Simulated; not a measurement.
# WO: a trial structure relaxed, part 3 of 3

Aim: relax a trial structure of WO and see where it ends.

DFT PBE, scalar-relativistic, plane waves, PAW.

## Step 4: Full relaxation

The end of the coarse run is made exact in the group found at a tolerance of 0.06 Å and reduced to its primitive cell.

input.yaml

```yaml
crystal:
  lattice:
    - [0.0, 2.9194174972, 2.9194174972]
    - [2.9194174972, 0.0, 2.9194174972]
    - [2.9194174972, 2.9194174972, 0.0]
  atoms:
    - { symbol: W, position: [0.0, 0.0, 0.0] }
    - { symbol: W, position: [0.25, 0.25, 0.25] }
    - { symbol: O, position: [0.5, 0.5, 0.5] }
    - { symbol: O, position: [0.75, 0.75, 0.75] }
basis:
  ecutwfc: 420
kpoints:
  mp_grid: { grid: [14, 14, 14] }
hamiltonian:
  xc: pbe
scf:
  occupations: { method: gaussian, width: 0.1 }
output:
  forces: true
  stress: true
  eigenvalues: true
  write_density: true
  write_potential: true
  elf: true
  volumetric_format: npy
relax:
  adjacent_minimum: "off"
  f_tol: 0.01
  max_steps: 80
  cell: { stress_tol: 0.05 }
```

The run is started by

```sh
$ dft run input.yaml --threads 1 --pin off --max-ram 2048MiB --backend cpu --events-out ev --progress --plain --runs-dir out
```

Standard output:

```text
Warning: RAYON_NUM_THREADS=1 ignored (pool sized by the plan → 1); use --threads N
Engine: dft, x86_64-unknown-linux-gnu
Pseudopotentials: kind: paw
Pseudopotential: W, paw, valence charge 14, recommended cutoff 420 eV (normal), W.paw
Pseudopotential: O, paw, valence charge 6, recommended cutoff 420 eV (normal), O.paw
Functional definition: PBE
  parameter kappa = 0.804
  parameter beta = 0.06672455060314922
  exchange = pbe_x(kappa = kappa, mu = beta*pi^2/3)
  correlation = pbe_c(beta = beta)
Crystal: 4 atoms, lattice volume = 49.764 Å³
Basis set: ecut = 420 eV, 941 PW (Γ), exchange–correlation on 60×60×60 points (8 copies of the dense FFT grid, shifted against one another)
Bands: 24, of which v1, the nominal top of the filled ones, is band 20 counted from 1 (19 counted from 0)
Symmetry: 48 space group operations
Space group: Fd-3m (ITA 227), of the structure as read, at distance tolerance 3.7e-5 Å
k-points: 104 of 2744
Non-local potential: W, projectors of the file, l = 0: 3, l = 1: 2, l = 2: 2, l = 3: 1
Non-local potential: O, projectors of the file, l = 0: 2, l = 1: 2, l = 2: 1
PAW form: soft (Blöchl's): semilocal exchange-correlation on the pseudo side does not see the compensation charge
PAW one-centre angular grid: W, 590 points (default); XC on 64 Gauss nodes
PAW one-centre angular grid: O, 110 points (default); XC on 64 Gauss nodes
Initial density: superposition of atomic densities (neutral atoms: chi_scale 0, normalization atom), corrected by the library's trained network
Initial wavefunctions: pseudopotential atomic-orbital guess
Functional: x = pbe(κ = 0.804, μ = 0.2195149727645171), c = pbe(β = 0.06672455060314922)
SCF iter   1: F=—  HF=-21895.699133 eV  |F-HF|=—  |Δ(HF+E_count)|=         —  Δρ=2.30e-2  dr2=4.74e-1  ethr=1.77e-3  ⟨swp⟩=5.0  Hψ=11053  notcnv=0
preconditioner: auto → Kerker (q_TF=auto, 2.631 Å⁻¹)  [metal: Δε(μ)=0.015 eV  Ē_g=6.966 eV  σ=0.100 eV  W_gap=0.09  n_scr=14 (ndim 8)  ℏωp=25.8 eV  f_vac=0.000  D(μ)=4.59/eV (n_scr^D=58)]
SCF iter   2: F=—  HF=-21895.646986 eV  |F-HF|=—  |Δ(HF+E_count)|=   5.21e-2  Δρ=1.06e-2  dr2=1.26e-1  ethr=1.19e-3  ⟨swp⟩=1.6  Hψ=3416  notcnv=0
SCF iter   3: F=—  HF=-21895.625486 eV  |F-HF|=—  |Δ(HF+E_count)|=   2.15e-2  Δρ=1.93e-3  dr2=2.90e-3  ethr=3.15e-4  ⟨swp⟩=2.3  Hψ=3565  notcnv=0
SCF iter   4: F=—  HF=-21895.624702 eV  |F-HF|=—  |Δ(HF+E_count)|=   7.84e-4  Δρ=4.59e-4  dr2=1.30e-4  ethr=7.25e-6  ⟨swp⟩=2.1  Hψ=3525  notcnv=0
SCF iter   5: F=—  HF=-21895.624706 eV  |F-HF|=—  |Δ(HF+E_count)|=   4.54e-6  Δρ=1.22e-4  dr2=7.33e-6  ethr=3.25e-7  ⟨swp⟩=2.1  Hψ=3501  notcnv=0
SCF iter   6: F=—  HF=-21895.624709 eV  |F-HF|=—  |Δ(HF+E_count)|=   2.40e-6  Δρ=1.47e-5  dr2=7.58e-8  ethr=2.50e-10  ⟨swp⟩=8.2  Hψ=18634  notcnv=0
SCF iter   7: F=-21895.624709 eV  HF=-21895.624709 eV  |F-HF|=8.19e-10  |Δ(HF+E_count)|=   4.44e-8  Δρ=2.18e-6  dr2=1.43e-9  ethr=1.90e-10  ⟨swp⟩=5.8  Hψ=15225  notcnv=0
the search or the solves at the SCF's close seem to have found levels that the self-consistency loop had missed (the run counts 1). By its estimate they hold under 1e-12 electrons; where the run keeps them, the occupations were computed again with them
SCF 1 converged in 7 iterations: F = -21895.624709 eV  dr2 = 1.43e-9
relax step   1: F+E_penalty+E_count = -21895.62470855 eV  Δ(F+E_penalty+E_count) = +0.000e0 eV  max|allowed force component| = 2.313e-17 eV/Å  Δτ_max = 0.0000 Å  P = +0.440 GPa  Ω = 49.764 Å³  (7 SCF iters, dr2 threshold 1.00e-7 eV, accepted)
Crystal: 4 atoms, lattice volume = 49.963 Å³
Initial density: handed on by an earlier stage of this run
Initial wavefunctions: those handed on with the density
iter 1 solved again at ethr=1.33e-6 eV; its pass at ethr=3.10e-3 eV (dr2=5.32e-4 eV) is discarded
SCF iter   1: F=—  HF=-21895.624170 eV  |F-HF|=—  |Δ(HF+E_count)|=         —  Δρ=7.33e-4  dr2=5.18e-4  ethr=1.33e-6  ⟨swp⟩=2.3  Hψ=12662  notcnv=0
preconditioner: auto → Kerker (q_TF=auto, 2.629 Å⁻¹)  [metal: Δε(μ)=0.006 eV  Ē_g=6.795 eV  σ=0.100 eV  W_gap=0.03  n_scr=14 (ndim 8)  ℏωp=25.7 eV  f_vac=0.000  D(μ)=4.81/eV (n_scr^D=58)]
SCF iter   2: F=—  HF=-21895.624118 eV  |F-HF|=—  |Δ(HF+E_count)|=   5.14e-5  Δρ=3.69e-4  dr2=1.52e-4  ethr=1.30e-6  ⟨swp⟩=1.0  Hψ=2496  notcnv=0
SCF iter   3: F=—  HF=-21895.624087 eV  |F-HF|=—  |Δ(HF+E_count)|=   3.17e-5  Δρ=7.00e-5  dr2=4.81e-6  ethr=3.80e-7  ⟨swp⟩=1.4  Hψ=2735  notcnv=0
iter 4 did not close the SCF: its close was put off for the readings that it lacked (scf_convergence_deferred on its scf_iter line)
SCF iter   4: F=-21895.624086 eV  HF=-21895.624086 eV  |F-HF|=2.33e-8  |Δ(HF+E_count)|=   9.77e-7  Δρ=1.78e-5  dr2=1.04e-7  ethr=1.20e-8  ⟨swp⟩=2.1  Hψ=3232  notcnv=0
iter 5 did not close the SCF: its close was put off for the readings that it lacked (scf_convergence_deferred on its scf_iter line)
SCF iter   5: F=-21895.624086 eV  HF=-21895.624086 eV  |F-HF|=3.60e-10  |Δ(HF+E_count)|=   3.57e-8  Δρ=3.11e-6  dr2=3.33e-9  ethr=2.60e-10  ⟨swp⟩=2.1  Hψ=3643  notcnv=0
SCF iter   6: F=-21895.624086 eV  HF=-21895.624086 eV  |F-HF|=2.18e-11  |Δ(HF+E_count)|=   1.82e-9  Δρ=4.96e-7  dr2=8.61e-11  ethr=8.34e-12  ⟨swp⟩=5.1  Hψ=14093  notcnv=0
SCF 2 converged in 6 iterations: F = -21895.624086 eV  dr2 = 8.61e-11
relax step   2: F+E_penalty+E_count = -21895.62408558 eV  Δ(F+E_penalty+E_count) = +6.230e-4 eV  max|allowed force component| = 3.053e-16 eV/Å  Δτ_max = 0.0000 Å  P = -0.386 GPa  Ω = 49.963 Å³  energy of the carried Pulay correction = -6.552e-4 eV  (6 SCF iters, dr2 threshold 4.00e-7 eV, accepted)
Crystal: 4 atoms, lattice volume = 49.870 Å³
iter 1 solved again at ethr=2.90e-7 eV; its pass at ethr=3.10e-3 eV (dr2=1.16e-4 eV) is discarded
SCF iter   1: F=—  HF=-21895.624522 eV  |F-HF|=—  |Δ(HF+E_count)|=         —  Δρ=3.42e-4  dr2=1.13e-4  ethr=2.90e-7  ⟨swp⟩=2.3  Hψ=12655  notcnv=0
preconditioner: auto → Kerker (q_TF=auto, 2.630 Å⁻¹)  [metal: Δε(μ)=0.004 eV  Ē_g=6.800 eV  σ=0.100 eV  W_gap=0.02  n_scr=14 (ndim 8)  ℏωp=25.8 eV  f_vac=0.000  D(μ)=4.81/eV (n_scr^D=58)]
SCF iter   2: F=—  HF=-21895.624511 eV  |F-HF|=—  |Δ(HF+E_count)|=   1.06e-5  Δρ=1.73e-4  dr2=3.31e-5  ethr=2.82e-7  ⟨swp⟩=1.0  Hψ=2496  notcnv=0
SCF iter   3: F=—  HF=-21895.624505 eV  |F-HF|=—  |Δ(HF+E_count)|=   6.59e-6  Δρ=3.25e-5  dr2=1.03e-6  ethr=8.27e-8  ⟨swp⟩=1.4  Hψ=2728  notcnv=0
iter 4 did not close the SCF: its close was put off for the readings that it lacked (scf_convergence_deferred on its scf_iter line)
SCF iter   4: F=-21895.624504 eV  HF=-21895.624504 eV  |F-HF|=5.16e-9  |Δ(HF+E_count)|=   2.10e-7  Δρ=8.24e-6  dr2=2.21e-8  ethr=2.58e-9  ⟨swp⟩=2.2  Hψ=3268  notcnv=0
iter 5 did not close the SCF: its close was put off for the readings that it lacked (scf_convergence_deferred on its scf_iter line)
SCF iter   5: F=-21895.624504 eV  HF=-21895.624504 eV  |F-HF|=8.73e-11  |Δ(HF+E_count)|=   7.63e-9  Δρ=1.44e-6  dr2=7.12e-10  ethr=5.53e-11  ⟨swp⟩=2.2  Hψ=3683  notcnv=0
SCF iter   6: F=-21895.624504 eV  HF=-21895.624504 eV  |F-HF|=1.46e-11  |Δ(HF+E_count)|=  4.04e-10  Δρ=2.30e-7  dr2=1.87e-11  ethr=1.78e-12  ⟨swp⟩=4.8  Hψ=13397  notcnv=0
SCF 3 converged in 6 iterations: F = -21895.624504 eV  dr2 = 1.87e-11
relax step   3: F+E_penalty+E_count = -21895.62450441 eV  Δ(F+E_penalty+E_count) = -4.188e-4 eV  max|allowed force component| = 3.053e-16 eV/Å  Δτ_max = 0.0000 Å  P = -0.001 GPa  Ω = 49.870 Å³  energy of the carried Pulay correction = -3.489e-4 eV  (6 SCF iters, dr2 threshold 3.72e-7 eV, accepted)
Initial wavefunctions: pseudopotential atomic-orbital guess (no wavefunctions were taken with the density)
iter 1 solved again at ethr=3.93e-9 eV; its pass at ethr=3.10e-3 eV (dr2=1.57e-6 eV) is discarded
SCF iter   1: F=—  HF=-21895.624908 eV  |F-HF|=—  |Δ(HF+E_count)|=         —  Δρ=1.95e-5  dr2=3.56e-8  ethr=3.93e-9  ⟨swp⟩=3.7  Hψ=18985  notcnv=0
preconditioner: auto → Kerker (q_TF=auto, 2.630 Å⁻¹)  [metal: Δε(μ)=0.004 eV  Ē_g=6.802 eV  σ=0.100 eV  W_gap=0.02  n_scr=14 (ndim 8)  ℏωp=25.8 eV  f_vac=0.000  D(μ)=4.81/eV (n_scr^D=58)]
SCF iter   2: F=—  HF=-21895.624909 eV  |F-HF|=—  |Δ(HF+E_count)|=   1.23e-6  Δρ=9.40e-6  dr2=5.61e-9  ethr=8.89e-11  ⟨swp⟩=2.0  Hψ=3587  notcnv=0
SCF iter   3: F=—  HF=-21895.624909 eV  |F-HF|=—  |Δ(HF+E_count)|=   1.04e-8  Δρ=1.51e-6  dr2=2.32e-10  ethr=1.40e-11  ⟨swp⟩=2.0  Hψ=3745  notcnv=0
iter 4 did not close the SCF: its close was put off for the readings that it lacked (scf_convergence_deferred on its scf_iter line)
SCF iter   4: F=-21895.624909 eV  HF=-21895.624909 eV  |F-HF|=0.00e0  |Δ(HF+E_count)|=  3.31e-10  Δρ=7.43e-8  dr2=1.98e-12  ethr=1.00e-12  ⟨swp⟩=2.1  Hψ=3039  notcnv=0
iter 5 did not close the SCF: its close was put off for the readings that it lacked (scf_convergence_deferred on its scf_iter line)
SCF iter   5: F=-21895.624909 eV  HF=-21895.624909 eV  |F-HF|=0.00e0  |Δ(HF+E_count)|=    0.00e0  Δρ=2.03e-8  dr2=3.44e-13  ethr=1.00e-12  ⟨swp⟩=1.0  Hψ=2496  notcnv=0
iter 6 did not close the SCF: its close was put off for the readings that it lacked (scf_convergence_deferred on its scf_iter line)
SCF iter   6: F=-21895.624909 eV  HF=-21895.624909 eV  |F-HF|=7.28e-12  |Δ(HF+E_count)|=  7.28e-12  Δρ=3.12e-9  dr2=2.91e-15  ethr=1.00e-12  ⟨swp⟩=1.0  Hψ=2496  notcnv=0
iter 7 did not close the SCF: its close was put off for the readings that it lacked (scf_convergence_deferred on its scf_iter line)
SCF iter   7: F=-21895.624909 eV  HF=-21895.624909 eV  |F-HF|=3.64e-12  |Δ(HF+E_count)|=  3.64e-12  Δρ=9.94e-10  dr2=5.64e-16  ethr=1.00e-12  ⟨swp⟩=1.0  Hψ=2496  notcnv=0
SCF iter   8: F=-21895.624909 eV  HF=-21895.624909 eV  |F-HF|=1.09e-11  |Δ(HF+E_count)|=  7.28e-12  Δρ=2.86e-10  dr2=4.59e-17  ethr=1.00e-12  ⟨swp⟩=2.3  Hψ=6514  notcnv=0
SCF 4 converged in 8 iterations: F = -21895.624909 eV  dr2 = 4.59e-17
relax step   4: F+E_penalty+E_count = -21895.62490939 eV  Δ(F+E_penalty+E_count) = -4.050e-4 eV  max|allowed force component| = 3.099e-16 eV/Å  Δτ_max = 0.0000 Å  P = +0.011 GPa  Ω = 49.870 Å³  stress off target by 1.12e-2 GPa  SCF on the basis re-selected at this cell (its energy is not comparable with the rows above)  (8 SCF iters)
basis re-selected at this cell: Δ(F+E_penalty+E_count) = -4.050e-4 eV, ΔP = +0.012 GPa vs the last step (what re-selecting the basis moved, of the pressure what is left beyond the Pulay correction that the steps carried, after the strain that the cell walked since its last selection, with what the two solves' SCF thresholds leave and, on support functions, any second-order correction that the steps lacked; it is no measure of the basis error at this ecutwfc). This SCF's stress stands 1.12e-2 GPa from its target on what of the cell is left free (relax.cell.stress_tol is 5.00e-2 GPa) and its largest allowed force component is 3.10e-16 eV/Å (relax.f_tol is 1.00e-2 eV/Å): within both
SCF converged after 8 iterations
Free energy (F): -21895.624909 eV
Harris-Foulkes:  -21895.624909 eV  (|F-HF|=1.09e-11)
Internal energy: -21895.600856 eV  (E = F + TS)
E sigma→0 (E₀):  -21895.612883 eV
Entropy (-TS):   -0.024053 eV (-6.013 meV/atom)
Fermi energy:    16.013195 eV
--- Per-component energies (eV) ---
  E_band       = -242.292330
  E_kinetic    = 1241.594522
  E_local      = -1914.481983  (includes V_loc(G=0)·N_el)
  E_nonlocal   = 103.273375
  E_hartree    = 652.942003
  E_xc         = -676.139401
  E_vxc        = -658.973804  (∫ρ·V_xc dr)
  E_paw        = -17439.693486  (= ΣΔE_a)
  E_vpaw       = -319.592807  (= ΣTr[D̂ρ^β])
  E_aug_tail   = 0.004361  (compensation charges beyond the density's cutoff)
  E_ewald      = -3863.100247
  E_smearing   = -0.024053  (= −TS)
  E_closure    = 0.000000  (closes the sum)
  Σ components = -21895.624909   (vs F -21895.624909, Δ=0.00e0)
--- Forces (eV/Å), atoms counted from 1 ---
  atom   1  W     -0.00000000    -0.00000000    -0.00000000
  atom   2  W      0.00000000     0.00000000     0.00000000
  atom   3  O      0.00000000     0.00000000     0.00000000
  atom   4  O     -0.00000000    -0.00000000    -0.00000000
  max |Σ_I F_I| component: 1.85e-17 eV/Å
--- Stress (GPa, compression-positive) ---
        0.011181       0.000000       0.000000
        0.000000       0.011181       0.000000
        0.000000       0.000000       0.011181
  P = ⅓ Tr σ = 0.0112 GPa (0.112 kbar)
--- Band table (eV; the first three rows and the last of 104) ---
  k-point 0: bands = ["-57.8029", "-57.4961", "-22.4151", "-22.4151", "-22.4151", "-21.5227", "-21.5227", "-21.5227", "-2.9511", "-0.7482", "11.0542", "11.0542", "11.0542", "12.3752", "12.3752", "12.3752", "13.2587", "13.3733", "13.3733", "16.1984", "16.1984", "16.1984", "19.7360", "19.7360"]
  k-point 1: bands = ["-57.8000", "-57.4990", "-22.4204", "-22.4204", "-22.4143", "-21.5245", "-21.5170", "-21.5170", "-2.9228", "-0.7714", "10.9819", "10.9819", "11.0809", "11.9649", "12.3861", "12.3861", "13.5217", "13.5217", "13.7804", "16.1657", "16.1715", "16.1715", "19.6611", "19.6679"]
  k-point 2: bands = ["-57.7918", "-57.5075", "-22.4351", "-22.4351", "-22.4125", "-21.5292", "-21.5014", "-21.5014", "-2.8418", "-0.8380", "10.8158", "10.8158", "10.8328", "11.8578", "12.4137", "12.4137", "13.9099", "13.9099", "14.4886", "16.0780", "16.1005", "16.1005", "19.5059", "19.5081"]
  k-point 103: bands = ["-57.6507", "-57.6507", "-22.6169", "-22.6169", "-21.9767", "-21.9767", "-21.3169", "-21.3169", "-1.8132", "-1.8132", "10.2860", "10.2860", "11.9599", "11.9599", "12.7385", "12.7385", "14.4493", "14.4493", "15.7080", "15.7080", "16.3861", "16.3861", "17.4201", "17.4201"]
--- Relaxed structure (3 steps of the walk, 3 accepted, 1 SCFs on fresh bases) ---
  F+E_penalty+E_count = -21895.62490939 eV   max|allowed force component| = 3.099e-16 eV/Å   (the final SCF, on the basis selected at the relaxed cell)
  cell:  # Å, volume = 49.8702 Å³
    - [-9.553822561679234e-35, 2.9214857275815267, 2.9214857275815267]
    - [2.9214857275815267, -3.8215290246716945e-35, 2.9214857275815267]
    - [2.9214857275815267, 2.9214857275815267, -2.3566095652142108e-34]
  atoms:
    - { symbol: W, position: [-1.257546740063488e-34, 1.2850341005020343e-34, 2.0271928323427801e-35] }
    - { symbol: W, position: [0.24999999999999997, 0.24999999999999997, 0.24999999999999997] }
    - { symbol: O, position: [0.49999999999999994, 0.49999999999999994, 0.49999999999999994] }
    - { symbol: O, position: [0.75, 0.75, 0.75] }
```

It took 20 s on 1 thread of AMD EPYC 7B13 (Zen 3), shared host; peak memory 0.47 GiB.

The steps of the relaxation:

| step | energy from step 1 (eV/cell) | largest force component (eV/Å) | pressure (GPa) | volume (Å³) |
| --- | --- | --- | --- | --- |
| 1 | 0.0000 | 0.0000 | 0.44 | 49.76 |
| 2 | 0.0006 | 0.0000 | -0.39 | 49.96 |
| 3 | 0.0002 | 0.0000 | 0.00 | 49.87 |
| 4 | -0.0002 | 0.0000 | 0.01 | 49.87 |

Step 1 is the start. Step 4 repeats the geometry before it on a plane-wave basis chosen anew for that cell, so its energy need not be comparable with the rows above.

Lengths and angles in the start's conventional setting:

|  | before | after | change |
| --- | --- | --- | --- |
| a (Å) | 5.839 | 5.843 | +0.1 % |
| b (Å) | 5.839 | 5.843 | +0.1 % |
| c (Å) | 5.839 | 5.843 | +0.1 % |
| volume (Å³/atom) | 12.44 | 12.47 | +0.2 % |
| shortest distance (Å) | 2.528 | 2.530 | +0.1 % |
| space group (0.01 Å) | Fd-3m | Fd-3m | same |

Forces and stress were held to the start's 48 operations: a distortion of lower symmetry was not tested.

Axes a, b and c in the maps are those of this run's conventional cell (a, b, c = 5.843, 5.843, 5.843 Å).

Density in a lattice plane of the grid's cell (edges 5.84 and 5.84 Å, at 0.000 of the third edge), which holds W and O.

Values in e/Å³, 12 rows by 12 columns:
```
4.52 2.83 0.45 0.18 0.24 1.29 3.23 1.29 0.24 0.18 0.45 2.84
0.61 0.45 0.28 0.18 0.15 0.24 0.35 0.24 0.15 0.18 0.28 0.45
0.18 0.18 0.18 0.17 0.18 0.18 0.18 0.18 0.18 0.17 0.18 0.18
0.35 0.24 0.15 0.18 0.28 0.45 0.61 0.45 0.28 0.18 0.15 0.24
3.23 1.30 0.24 0.18 0.45 2.83 4.51 2.84 0.45 0.18 0.24 1.29
7.33 3.23 0.35 0.18 0.61 4.52 3.59 4.51 0.61 0.18 0.35 3.23
3.23 1.29 0.24 0.18 0.45 2.84 4.52 2.83 0.45 0.18 0.24 1.29
0.35 0.24 0.15 0.18 0.28 0.45 0.61 0.45 0.28 0.18 0.15 0.24
0.18 0.18 0.18 0.17 0.18 0.18 0.18 0.18 0.18 0.17 0.18 0.18
0.61 0.45 0.28 0.18 0.15 0.24 0.35 0.24 0.15 0.18 0.28 0.45
4.51 2.84 0.45 0.18 0.24 1.29 3.23 1.30 0.24 0.18 0.45 2.83
3.59 4.51 0.61 0.18 0.35 3.23 7.33 3.23 0.35 0.18 0.61 4.52
```
Columns run along the first of these edges and rows up along the second, over one cell in 12 and 12 even steps from the bottom left corner. Atoms in the plane (fractional): W at (0.00, 0.00), W at (0.50, 0.50), O at (0.00, 0.50), O at (0.50, 1.00).

ELF in the same plane.

Ten even steps from '0' (0.00) to '9' (0.82):
```
468621124898789842112686
887422212689998621222478
333333211246764211233333
112332111112221111123321
112221112221112221112221
221111123321112332111112
764211233333333333211246
998621222478887422212689
789842112686468621124898
369952112672027621125996
789842112686468621124898
998621222478887422212689
764211233333333333211246
221111123321112332111112
112221112221112221112221
112332111112221111123321
333333211246764211233333
887422212689998621222478
468621124898789842112686
027621125996369952112672
```
Columns run along the first of these edges and rows up along the second, over one cell in 24 and 20 even steps from the bottom left corner. Atoms in the plane (fractional): W at (0.00, 0.00), W at (0.50, 0.50), O at (0.00, 0.50), O at (0.50, 1.00).

Both are smooth fields of the valence electrons: close to the nuclei they are not physical.

Outside the cores ELF peaks at 0.83 in the shell around O, 0.6 Å from O; 0.59 on the W–W line, 1.2 Å from W.

## Step 5: Summary of results

This closing draws on all 3 parts. Changes of volume or cell count from the first structure of part 1.

| quantity | value |
| --- | --- |
| symmetry at the end (tolerance 0.05 Å) | space group Fd-3m (No. 227) |
| conventional cell | a = 5.843 Å, b = 5.843 Å, c = 5.843 Å, α = 90.00°, β = 90.00°, γ = 90.00° |
| volume | 12.47 Å³/atom |
| energy over the elements (uncorrected; H, N, O, F and Cl as molecules) | +0.99 eV/atom |
| gap on the mesh | none (metal) |

**Reading.** The space group Fd-3m (No. 227) is kept, and the volume per atom shrinks by 11.1 % from the first guess. The formation energy is positive, so the separate elements lie lower. No finished test with a distortion of lower symmetry is shown, so the end may be a saddle point. Spin-orbit coupling is left out for W. Other magnetic orders were not searched.
